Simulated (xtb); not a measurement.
# GFN2-xTB (ddCOSMO dioxane) run of CH7BrOSi2 (SMILES [SiH3]CO[SiH2]Br)

Aim: a geometry optimisation of CH7BrOSi2. 

The results are computed with xtb 6.7.1.

2 further runs of the same task are left out: 2 set aside as unsound or not needed.

## (1) The molecule

The species is CH7BrOSi2 (12 atoms), meant as a singlet with charge 0. SMILES: `[SiH3]CO[SiH2]Br`. Geometry: embedded from SMILES. This is one conformer, not always the lowest. The run starts from this shape.

Bond lengths: Si1–C2 1.884 Å, C2–O3 1.434 Å, O3–Si4 1.664 Å, Si4–Br5 2.211 Å, Si1–H6 1.487 Å, Si1–H7 1.487 Å, Si1–H8 1.487 Å, C2–H9 1.098 Å, C2–H10 1.097 Å, Si4–H11 1.482 Å, Si4–H12 1.483 Å. Some angles: Si1–C2–O3 115.7°, C2–O3–Si4 119.2°, O3–Si4–Br5 108.7°, Si1–C2–H9 107.2°, Si1–C2–H10 107.0°, O3–C2–H9 109.2°, O3–C2–H10 109.4°, C2–Si1–H6 111.0°, C2–Si1–H7 109.6°, C2–Si1–H8 110.7°.

## (2) A structure relaxation at GFN2-xTB (ddCOSMO dioxane)

File conf.xyz:

```xyz
12

Si     2.151646    0.270740    0.416790
C      0.410514   -0.123441   -0.185000
O     -0.640135    0.085751    0.768414
Si    -2.212009   -0.236457    0.327663
Br    -2.937809    1.404370   -0.964050
H      2.268729    1.700655    0.806710
H      3.127888    0.002929   -0.672240
H      2.511328   -0.585023    1.578637
H      0.406899   -1.174876   -0.500186
H      0.228615    0.497939   -1.070976
H     -3.060270   -0.329175    1.539292
H     -2.255397   -1.513413   -0.425858
```

File run_xtb.py:

```python
from pathlib import Path
import subprocess as sp
from rdkit import Chem
from rdkit.Chem import AllChem

smiles = "[SiH3]CO[SiH2]Br"
m = Chem.AddHs(Chem.MolFromSmiles(smiles))
params = AllChem.ETKDGv3()
params.randomSeed = 914
AllChem.EmbedMolecule(m, params)
AllChem.MMFFOptimizeMolecule(m)
Path("conf.xyz").write_text(Chem.MolToXYZBlock(m))

cmd = ["xtb", "conf.xyz", "--gfn", "2", "-o", "--cosmo", "dioxane", "--wbo", "--molden"]
with open("xtb.out", "w") as log:
    sp.run(cmd, stdout=log, stderr=sp.DEVNULL)
print(open("xtb.out").read())
```

On the command line:

```console
python run_xtb.py
```

Output:

```text
* xtb version 6.7.1
[...]
      * Solvation model:               COSMO
        Solvent                        dioxane
[...]
        Solvent mass                       8.8110E+01 g/mol
[...]
          :  # basis functions                  45          :
[...]
          :  # electrons                        32          :
[...]
          :  Hamiltonian                  GFN2-xTB          :
[...]
          :  net charge                          0          :
          :  unpaired electrons                  0          :
[...]
   *** convergence criteria satisfied after 16 iterations ***
[...]
   *** GEOMETRY OPTIMIZATION CONVERGED AFTER 16 ITERATIONS ***
[...]
   *** convergence criteria satisfied after 3 iterations ***
[...]
         ::                     SUMMARY                     ::
         :::::::::::::::::::::::::::::::::::::::::::::::::::::
         :: total energy             -17.430069605948 Eh    ::
         :: w/o Gsasa/hb/shift       -17.419764773363 Eh    ::
         :: gradient norm              0.000324057067 Eh/a0 ::
         :: HOMO-LUMO gap              5.526461956279 eV    ::
         ::.................................................::
         :: SCC energy               -17.551837515922 Eh    ::
         :: -> isotropic ES            0.054988503019 Eh    ::
         :: -> anisotropic ES         -0.004880764522 Eh    ::
         :: -> anisotropic XC         -0.016957433108 Eh    ::
         :: -> dispersion             -0.008857121128 Eh    ::
         :: -> Gsolv                  -0.012693894583 Eh    ::
         ::    -> Gelec               -0.002389061998 Eh    ::
         ::    -> Gsasa               -0.010304832585 Eh    ::
         ::    -> Ghb                  0.000000000000 Eh    ::
         ::    -> Gshift               0.000000000000 Eh    ::
[...]
        16        2.0000           -0.4090043             -11.1296 (HOMO)
        17                         -0.2059106              -5.6031 (LUMO)
[...]
     #   Z          covCN         q      C6AA      α(0)
     1  14          3.639     0.458    98.669    19.051
     2   6          3.608    -0.013    21.354     6.675
     3   8          1.632    -0.394    20.755     6.149
     4  14          3.479     0.559    99.982    19.400
     5  35          0.828    -0.253   191.849    22.332
     6   1          0.918    -0.069     4.599     3.354
     7   1          0.918    -0.077     4.833     3.438
     8   1          0.918    -0.074     4.735     3.403
     9   1          0.924     0.007     2.941     2.682
    10   1          0.924     0.010     2.888     2.657
    11   1          0.923    -0.079     4.885     3.456
    12   1          0.920    -0.073     4.713     3.395
[...]
     #   Z sym  total        # sym  WBO       # sym  WBO       # sym  WBO
 ---------------------------------------------------------------------------
     1  14      3.571 --     6      0.904     8      0.903     7      0.899
                             2      0.841
     2   6      3.877 --    10      0.990     9      0.988     3      0.958
                             1      0.841
     3   8      2.287 --     4      1.211     2      0.958
     4  14      4.029 --     3      1.211     5      1.034    12      0.878
                            11      0.873
     5  35      1.155 --     4      1.034
     6   1      0.995 --     1      0.904
     7   1      0.992 --     1      0.899
     8   1      0.994 --     1      0.903
     9   1      1.000 --     2      0.988
    10   1      1.000 --     2      0.990
[...]
molecular dipole:
                 x           y           z       tot (Debye)
 q only:        1.035      -0.495       0.361
   full:        1.163      -1.650       0.994       5.720
molecular quadrupole (traceless):
[...]
          | TOTAL ENERGY              -17.430069605948 Eh   |
          | GRADIENT NORM               0.000324057067 Eh/α |
          | HOMO-LUMO GAP               5.526461956279 eV   |
           -------------------------------------------------
[...]
```

It also wrote xtbopt.xyz:

```text
12
 energy: -17.430069605948 gnorm: 0.000324057067 xtb: 6.7.1 (unknown-commit)
Si           2.08169317451393        0.31009883293628        0.50135292208120
C            0.50488493641185       -0.23127363089005       -0.43438144893999
O           -0.54617634097807       -0.20213238917676        0.51771875476584
Si          -2.14171508772775       -0.27666934030505        0.39229558817686
Br          -2.86622067232566        1.36762780358651       -0.92652170300605
H            1.87896468963143        1.68201021628581        0.97060035780711
H            3.20504923854122        0.21349092942841       -0.43324802443765
H            2.24354438630632       -0.60127563462824        1.63769250299615
H            0.58052698150685       -1.24317898883942       -0.84139161025177
H            0.25918303808085        0.43751050413276       -1.26444668561416
H           -2.54551799849034        0.02276665812836        1.74735847224700
H           -2.65421734547051       -1.47897596065867       -0.24783312582456
```

Run time: 2.1 s. Hardware: 1 thread of Arm Neoverse N1, shared host.

Step by step:

```tsv
step	energy from the first frame kept (eV)
0	0.0000
1	-0.1392
2	-0.1973
3	-0.2324
4	-0.2574
5	-0.2719
6	-0.2766
7	-0.2779
8	-0.2782
9	-0.2784
10	-0.2787
11	-0.2789
12	-0.2791
13	-0.2793
14	-0.2795
15	-0.2796
```

After the run. Bond lengths: Si1–C2 1.912 Å, C2–O3 1.418 Å, O3–Si4 1.602 Å, Si4–Br5 2.229 Å, Si1–H6 1.464 Å, Si1–H7 1.464 Å, Si1–H8 1.466 Å, C2–H9 1.093 Å, C2–H10 1.094 Å, Si4–H11 1.445 Å, Si4–H12 1.455 Å. Some angles: Si1–C2–O3 106.1°, C2–O3–Si4 133.2°, O3–Si4–Br5 109.6°, Si1–C2–H9 112.8°, Si1–C2–H10 112.6°, O3–C2–H9 108.7°, O3–C2–H10 109.3°, C2–Si1–H6 107.9°, C2–Si1–H7 107.6°, C2–Si1–H8 107.1°.

## (3) Summary of results

At GFN2-xTB (ddCOSMO dioxane):

| quantity | value |
| --- | --- |
| total energy at the end | -17.43007 Eh |
| dipole moment | 5.72 D |
| HOMO energy | -11.13 eV |
| LUMO energy | -5.60 eV |
| HOMO–LUMO gap | 5.53 eV |
| dispersion energy | -23.25 kJ/mol |
| solvent term in the energy | -33.3 kJ/mol |
| mean polarisability (D4 model) | 96.0 bohr³ |

In words: At the final geometry: Bond lengths: Si1–C2 1.912 Å, C2–O3 1.418 Å, O3–Si4 1.602 Å, Si4–Br5 2.229 Å, Si1–H6 1.464 Å, Si1–H7 1.464 Å, Si1–H8 1.466 Å, C2–H9 1.093 Å, C2–H10 1.094 Å, Si4–H11 1.445 Å, Si4–H12 1.455 Å. Some angles: Si1–C2–O3 106.1°, C2–O3–Si4 133.2°, O3–Si4–Br5 109.6°, Si1–C2–H9 112.8°, Si1–C2–H10 112.6°, O3–C2–H9 108.7°, O3–C2–H10 109.3°, C2–Si1–H6 107.9°, C2–Si1–H7 107.6°, C2–Si1–H8 107.1°. The optimisation took 16 steps and changed the energy by -0.280 eV.
